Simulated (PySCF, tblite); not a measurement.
# C6H9GeNO: geometry, infrared bands and NMR shifts

What infrared bands and NMR shifts should C6H9GeNO (`N#[C][Ge@@H]1[CH2]C[C@]12C[C@@H]2O`) show?

The runs use tblite 0.8.0 and PySCF 2.14.0, with density-fitted response routines of our own; the level of theory stands in each step. All values are computed, except where a source is named. Atoms count from 0, in the outputs and in this text.

### Step 1. The molecule as given

18 atoms, charge 0, multiplicity 1; geometry from: force field or distance geometry start.

Bonds of the start (Å): N0–C1 1.13, C1–Ge2 1.89, Ge2–C3 1.93, C3–C4 1.52, C4–C5 1.47, C5–C6 1.49, C6–C7 1.53, C7–O8 1.38, C5–Ge2 1.89, C7–C5 1.48, Ge2–H9 1.52, C3–H10 1.10, C3–H11 1.14, C4–H12 1.13, C4–H13 1.10, C6–H14 1.11, C6–H15 1.10, C7–H16 1.12, O8–H17 0.99.

### Step 2. Relaxing the molecule with GFN2-xTB

The job: settings as JSON, then the geometry in Å.

```
{"job": {"kind": "relax", "xc": "GFN2-xTB", "basis": "xTB"}, "charge": 0, "multiplicity": 1}
N     -2.945100     1.396700    -2.351000
C     -2.185400     0.676800    -1.914000
Ge    -0.919600    -0.508200    -1.150800
C     -1.382900    -1.025600     0.645900
C     -0.767200     0.227400     1.253500
C      0.234500     0.179600     0.173200
C      1.208900     1.258700    -0.129300
C      1.675200    -0.123500     0.324000
O      2.380600    -0.891000    -0.583200
H     -0.384000    -1.601000    -2.069600
H     -2.444400    -1.189600     0.862800
H     -0.744300    -1.929100     0.918100
H     -1.487000     1.093100     1.207600
H     -0.437600     0.021800     2.283900
H      1.453800     2.069000     0.592800
H      1.327500     1.470500    -1.207000
H      2.109600    -0.148400     1.359900
H      3.298700    -0.970900    -0.228400
```

The run is started by

```bash
$ OMP_NUM_THREADS=1 python probes_run.py task.json out
```

The driver reads the jobs from task.json and runs them one after another.

Output:

```text
step      E/eV     max force
  0    -712.67286    3.500
  1    -713.05571    3.174
  2    -713.09694    6.822
  3    -713.36750    1.127
  4    -713.45274    0.930
  5    -713.55203    0.822
  6    -713.60777    0.615
  7    -713.65529    0.473
  8    -713.68591    0.443
  9    -713.71086    0.344
 10    -713.72716    0.302
 11    -713.73935    0.266
 12    -713.74982    0.281
 13    -713.76088    0.271
 14    -713.77211    0.294
 15    -713.78059    0.235
 16    -713.78576    0.152
 17    -713.78950    0.130
 18    -713.79305    0.167
 19    -713.79681    0.176
 20    -713.80058    0.178
 21    -713.80428    0.176
 22    -713.80811    0.168
 23    -713.81191    0.158
 24    -713.81517    0.143
 25    -713.81796    0.163
 26    -713.82076    0.123
 27    -713.82429    0.164
 28    -713.82915    0.159
 29    -713.83513    0.242
 30    -713.84126    0.250
 31    -713.84653    0.229
 32    -713.85049    0.186
 33    -713.85327    0.124
 34    -713.85535    0.202
 35    -713.85651    0.214
 36    -713.85830    0.136
 37    -713.85964    0.067
 38    -713.86063    0.053
 39    -713.86144    0.071
 40    -713.86213    0.073
 41    -713.86279    0.069
 42    -713.86349    0.073
 43    -713.86432    0.079
 44    -713.86550    0.107
 45    -713.86691    0.104
 46    -713.86828    0.096
 47    -713.86952    0.097
 48    -713.87084    0.102
 49    -713.87247    0.138
 50    -713.87461    0.140
 51    -713.87692    0.119
 52    -713.87876    0.081
 53    -713.87985    0.072
 54    -713.88061    0.076
 55    -713.88147    0.062
 56    -713.88237    0.169
 57    -713.88320    0.072
 58    -713.88376    0.076
 59    -713.88405    0.044
 60    -713.88441    0.041
 61    -713.88494    0.070
 62    -713.88553    0.078
 63    -713.88606    0.087
 64    -713.88653    0.057
 65    -713.88699    0.052
 66    -713.88742    0.060
 67    -713.88775    0.056
 68    -713.88802    0.041
 69    -713.88821    0.034
 70    -713.88841    0.030
 71    -713.88862    0.026
 72    -713.88880    0.029
 73    -713.88897    0.034
 74    -713.88915    0.039
 75    -713.88934    0.037
 76    -713.88953    0.027
 77    -713.88970    0.034
 78    -713.88987    0.036
 79    -713.89011    0.042
 80    -713.89044    0.058
 81    -713.89082    0.060
 82    -713.89113    0.040
 83    -713.89129    0.026
 84    -713.89137    0.024
 85    -713.89144    0.021
 86    -713.89153    0.028
 87    -713.89163    0.037
 88    -713.89175    0.037
 89    -713.89190    0.030
 90    -713.89210    0.043
 91    -713.89237    0.073
 92    -713.89273    0.088
 93    -713.89307    0.059
 94    -713.89327    0.031
 95    -713.89339    0.030
 96    -713.89351    0.027
 97    -713.89366    0.035
 98    -713.89377    0.030
 99    -713.89386    0.021
100    -713.89393    0.021
101    -713.89400    0.025
102    -713.89406    0.030
103    -713.89409    0.021
104    -713.89411    0.009
```

Hardware: 1 thread of Arm Neoverse N1, shared host.

The steps of the relaxation: (not every step is listed)

```tsv
step	energy from step 0 (eV)	largest force (eV/Å)
0	0.0000	3.5003
1	-0.3828	3.1736
2	-0.4241	6.8222
3	-0.6946	1.1266
4	-0.7799	0.9301
5	-0.8792	0.8223
6	-0.9349	0.6145
7	-0.9824	0.4726
8	-1.0131	0.4428
17	-1.1166	0.1304
26	-1.1479	0.1227
35	-1.1836	0.2138
44	-1.1926	0.1070
53	-1.2070	0.0719
62	-1.2127	0.0775
71	-1.2158	0.0264
80	-1.2176	0.0580
89	-1.2190	0.0302
98	-1.2209	0.0303
99	-1.2210	0.0206
100	-1.2211	0.0207
101	-1.2211	0.0251
102	-1.2212	0.0304
103	-1.2212	0.0210
104	-1.2212	0.0087
```

Close pairs (by a distance rule), those that changed most:

```tsv
bond	before (Å)	after (Å)	change (Å)
Ge2–C3	1.926	2.010	+0.084
Ge2–C5	1.886	1.970	+0.084
C3–H11	1.139	1.088	-0.051
C4–C5	1.474	1.523	+0.049
C7–H16	1.124	1.088	-0.036
C4–H12	1.127	1.092	-0.035
C1–Ge2	1.894	1.929	+0.034
C6–H14	1.113	1.081	-0.032
```

The final coordinates are the input of the step that follows.

### Step 3. Infrared spectrum with GFN2-xTB

The job: settings as JSON, then the geometry in Å.

```
{"job": {"kind": "ir", "xc": "GFN2-xTB", "basis": "xTB"}, "charge": 0, "multiplicity": 1}
N     -2.486526     1.080051    -2.925870
C     -1.887844     0.399496    -2.225811
Ge    -0.868267    -0.719650    -1.030857
C     -1.663640    -0.972621     0.798173
C     -0.687893     0.067354     1.395235
C      0.281558     0.257138     0.235907
C      1.262023     1.376843     0.052924
C      1.743070    -0.026828     0.271023
O      2.192531    -0.764542    -0.826072
H     -0.358589    -1.855741    -1.885578
H     -2.712674    -0.731735     0.953077
H     -1.483501    -1.970475     1.193001
H     -1.202198     1.005367     1.612066
H     -0.203825    -0.272937     2.311977
H      1.384118     2.083632     0.861444
H      1.369096     1.802120    -0.934739
H      2.235324    -0.270250     1.210329
H      3.078479    -0.480905    -1.077886
```

Output:

```text
mode    cm-1     km/mol
  1      37.4      2.63
  2      62.2      4.87
  3     101.6      1.80
  4     125.5     11.47
  5     180.3      3.98
  6     253.5     40.69
  7     288.6     98.96
  8     299.4     12.37
  9     326.1     10.72
 10     374.2     17.57
 11     417.3      4.58
 12     445.6      8.67
 13     451.4     25.24
 14     508.0     55.99
 15     522.6     19.67
 16     606.5     59.49
 17     654.7     95.94
 18     695.2     54.77
 19     829.1     12.96
 20     862.3      2.69
 21     899.6      2.57
 22     957.6      3.64
 23     985.6     24.74
 24    1005.0      2.44
 25    1038.4      0.95
 26    1069.5      2.14
 27    1107.2      2.99
 28    1117.8      4.79
 29    1146.6     13.42
 30    1171.4     38.98
 31    1194.7      2.49
 32    1218.7    103.96
 33    1259.7      4.25
 34    1283.7      5.74
 35    1394.7      6.73
 36    1440.4      2.24
 37    1463.8     16.76
 38    1482.9      0.39
 39    1914.9    352.93
 40    2323.3     70.62
 41    2962.5     13.61
 42    2967.1     65.16
 43    2979.1     48.64
 44    2994.0     50.87
 45    3003.1     26.23
 46    3065.3     23.89
 47    3081.4     27.03
 48    3526.9      6.94
```

Which atoms move in the most intense modes:

```tsv
cm⁻¹	km/mol	atoms
289	99.0	H17 51 %, C1 26 %
508	56.0	H9 39 %, Ge2 15 %
606	59.5	H9 44 %, C3 27 %, H11 13 %
655	95.9	H9 42 %, C3 29 %
1219	104.0	H17 58 %, H16 14 %, C7 12 %
1915	352.9	H9 98 %
2323	70.6	C1 56 %, N0 44 %
2967	65.2	H16 87 %
```

### Step 4. Shielding tensors: PBE0/pcSseg-1

Same as in step 3 but for these lines:

```diff
@@ -1,2 +1,2 @@
-{"job": {"kind": "ir", "xc": "GFN2-xTB", "basis": "xTB"}, "charge": 0, "multiplicity": 1}
+{"job": {"kind": "nmr", "xc": "PBE0", "basis": "pcSseg-1"}, "charge": 0, "multiplicity": 1}
 N     -2.486526     1.080051    -2.925870
```

With the program's defaults for keys left out, this is: GIAO PBE0/pcSseg-1 NMR shielding, non-relativistic, gas phase.

Output:

```text
coarse grid: 71048 points
cycle   1  E = -2439.8555430391  dE =  7.057e-01  |g| = 1.130e+00  |ddm| = 4.147e+00
cycle   2  E = -2439.6406625393  dE =  2.149e-01  |g| = 1.507e+00  |ddm| = 1.747e+00
cycle   3  E = -2439.9833442312  dE = -3.427e-01  |g| = 3.881e-01  |ddm| = 1.219e+00
cycle   4  E = -2440.0131261086  dE = -2.978e-02  |g| = 1.181e-01  |ddm| = 2.570e-01
cycle   5  E = -2440.0157179462  dE = -2.592e-03  |g| = 2.745e-02  |ddm| = 8.085e-02
cycle   6  E = -2440.0158577391  dE = -1.398e-04  |g| = 5.707e-03  |ddm| = 2.468e-02
cycle   7  E = -2440.0158636638  dE = -5.925e-06  |g| = 1.232e-03  |ddm| = 6.791e-03
final grid: 150840 points
cycle   8  E = -2440.0158810763  dE =  1.216e-08  |g| = 1.354e-03  |ddm| = 3.933e-03
cycle   9  E = -2440.0158807456  dE =  3.307e-07  |g| = 1.804e-03  |ddm| = 3.194e-03
cycle  10  E = -2440.0158815140  dE = -7.684e-07  |g| = 2.412e-04  |ddm| = 1.796e-03
cycle  11  E = -2440.0158815262  dE = -1.225e-08  |g| = 8.563e-05  |ddm| = 2.181e-04
cycle  12  E = -2440.0158815278  dE = -1.521e-09  |g| = 1.629e-05  |ddm| = 5.846e-05
cycle  13  E = -2440.0158815278  dE = -5.821e-11  |g| = 2.555e-06  |ddm| = 1.322e-05
converged SCF energy = -2440.0158815278

GIAO shielding tensors (ppm)
atom      isotropic    diamagn.    paramagn.     s11        s22        s33       span
  0 N      -96.066     337.820    -433.886   -295.320   -287.962    295.085    590.405
  1 C       62.815     263.092    -200.277    -51.888    -51.261    291.594    343.482
  2 Ge    1432.318    2753.273   -1320.955   1360.495   1429.054   1507.404    146.909
  3 C      164.053     253.218     -89.165    134.090    171.821    186.247     52.157
  4 C      152.694     246.237     -93.543    127.531    153.952    176.600     49.069
  5 C      148.825     253.530    -104.705    112.058    125.421    208.995     96.937
  6 C      164.165     251.435     -87.270    140.944    153.921    197.629     56.685
  7 C      128.023     247.752    -119.728     92.539    104.660    186.870     94.331
  8 O      270.141     388.160    -118.019    235.583    269.550    305.291     69.708
  9 H       26.159      26.873      -0.714     19.332     21.895     37.249     17.917
 10 H       29.508      29.263       0.245     25.192     26.089     37.242     12.050
 11 H       29.361      30.042      -0.681     25.351     26.709     36.024     10.672
 12 H       29.079      31.041      -1.963     24.716     27.749     34.772     10.056
 13 H       29.778      30.801      -1.023     24.754     27.949     36.630     11.876
 14 H       31.057      31.559      -0.502     26.016     27.126     40.027     14.011
 15 H       30.830      31.569      -0.739     25.235     28.835     38.420     13.185
 16 H       28.236      31.594      -3.358     22.448     27.571     34.689     12.242
 17 H       30.334      30.213       0.121     20.872     26.055     44.076     23.204
```

It took 93 s on 1 thread of Arm Neoverse N1, shared host; peak memory 0.94 GiB.

The references, computed at this level on geometries of the same kind, shield at (ppm): 1H TMS 31.72, 13C TMS 186.9, 15N NH3 267.7, 17O H2O 336.1, 73Ge GeMe4 1331. Their shielding less the atom's gives the shift. The references are single molecules in the gas phase, so shifts against H2O, NH3, PH3, H3PO4 or CFCl3 are not on the usual liquid scales and can be off by tens of ppm.

```tsv
atoms	environment	σ (ppm)	δ (ppm)
C1	nitrile carbon	62.8	124.1
C7	three-membered-ring carbon	128.0	58.9
C5	three-membered-ring carbon	148.8	38.1
C4	sp3 CH2 in a ring	152.7	34.2
C3	sp3 CH2 bonded to Ge	164.1	22.9
C6	three-membered-ring carbon	164.2	22.8
H9	hydrogen on a germanium bonded to 3 C, in a 4-membered ring	26.16	5.56
H16	hydrogen on a three-membered-ring carbon	28.24	3.48
H12	hydrogen on an sp3 CH2 in a ring	29.08	2.64
H11	hydrogen on an sp3 CH2 bonded to Ge	29.36	2.36
H10	hydrogen on an sp3 CH2 bonded to Ge	29.51	2.21
H13	hydrogen on an sp3 CH2 in a ring	29.78	1.94
H17	hydrogen on an alcohol oxygen	30.33	1.38
H15	hydrogen on a three-membered-ring carbon	30.83	0.89
H14	hydrogen on a three-membered-ring carbon	31.06	0.66
N0	nitrile nitrogen	-96.1	363.8
Ge2	germanium bonded to 3 C, H, in a 4-membered ring	1432	-101
O8	alcohol oxygen	270.1	65.9
```

The run also stored atomic charges by several schemes (e):

```tsv
atoms	Mulliken	IAO	Hirshfeld	ESP fit
N0	-0.23	-0.21	-0.22	-0.41
C1	-0.21	-0.13	-0.04	0.20
Ge2	0.88	0.76	0.42	0.29
C3	-0.47	-0.49	-0.14	-0.39
C4	-0.04	-0.26	-0.07	-0.04
C5	-0.71	-0.22	-0.08	0.19
C6	-0.09	-0.31	-0.11	-0.66
C7	0.13	0.07	0.02	0.25
O8	-0.43	-0.54	-0.21	-0.65
```

Mayer bond orders: N0–C1 2.96, C1–Ge2 0.76, Ge2–C3 0.95, C3–C4 0.98, C4–C5 0.98, C5–C6 0.92, C6–C7 0.97, C7–O8 0.99, C5–Ge2 0.82, C7–C5 0.87.

Ring of atoms Ge2, C3, C4, C5: NICS(0) 0.8, NICS(1) -0.1, NICS(1)zz 5.1 ppm (means of both faces).

Ring of atoms C5, C6, C7: NICS(0) -41.9, NICS(1) -8.9, NICS(1)zz -18.9 ppm (means of both faces; NICS(1) differs between them: -9.9 and -7.9).

The two faces differ (NICS(1)zz -22.1 and -15.7 ppm).

In rings of three or four atoms NICS is ruled by the nearby σ bonds, so it says little on aromaticity.

### Step 5. Results

| quantity | value |
| --- | --- |
| strongest single infrared mode (GFN2-xTB) | 1915 cm⁻¹, 353 km/mol |
| zero-point energy (GFN2-xTB) | 83.1 kcal/mol |
| 13C shifts against TMS (PBE0/pcSseg-1) | 124.1, 58.9, 38.1, 34.2, 22.9, 22.8 ppm |
| 1H shifts against TMS (PBE0/pcSseg-1) | 5.56, 3.48, 2.64, 2.36, 2.21, 1.94, 1.38, 0.89, 0.66 ppm |
| 15N shifts against NH3 (PBE0/pcSseg-1) | 363.8 ppm |
| 73Ge shifts against GeMe4 (PBE0/pcSseg-1) | -101 ppm |
| 17O shifts against H2O (PBE0/pcSseg-1) | 65.9 ppm |

What this shows: The optimisation took 104 steps and gained 1.221 eV; among the close pairs (by a distance rule), Ge2–C3 changed most, from 1.926 to 2.010 Å. No mode is imaginary among the 48: a minimum at this level. The strongest single mode, at 1915 cm⁻¹, moves mainly H9. GFN2-xTB is a fitted tight-binding method: band positions and strengths are rough. Its intensities can rank the bands wrongly. C1 (nitrile carbon) lies farthest downfield among carbon, at 124.1 ppm; this is the usual window of a C≡N carbon, which has no attached hydrogen. At PBE0/pcSseg-1: Shielding is most anisotropic at N0 (span 590 ppm, paramagnetic term -434 ppm). Spin-orbit coupling is left out, which matters for shieldings and couplings at and beside the heavy atoms.
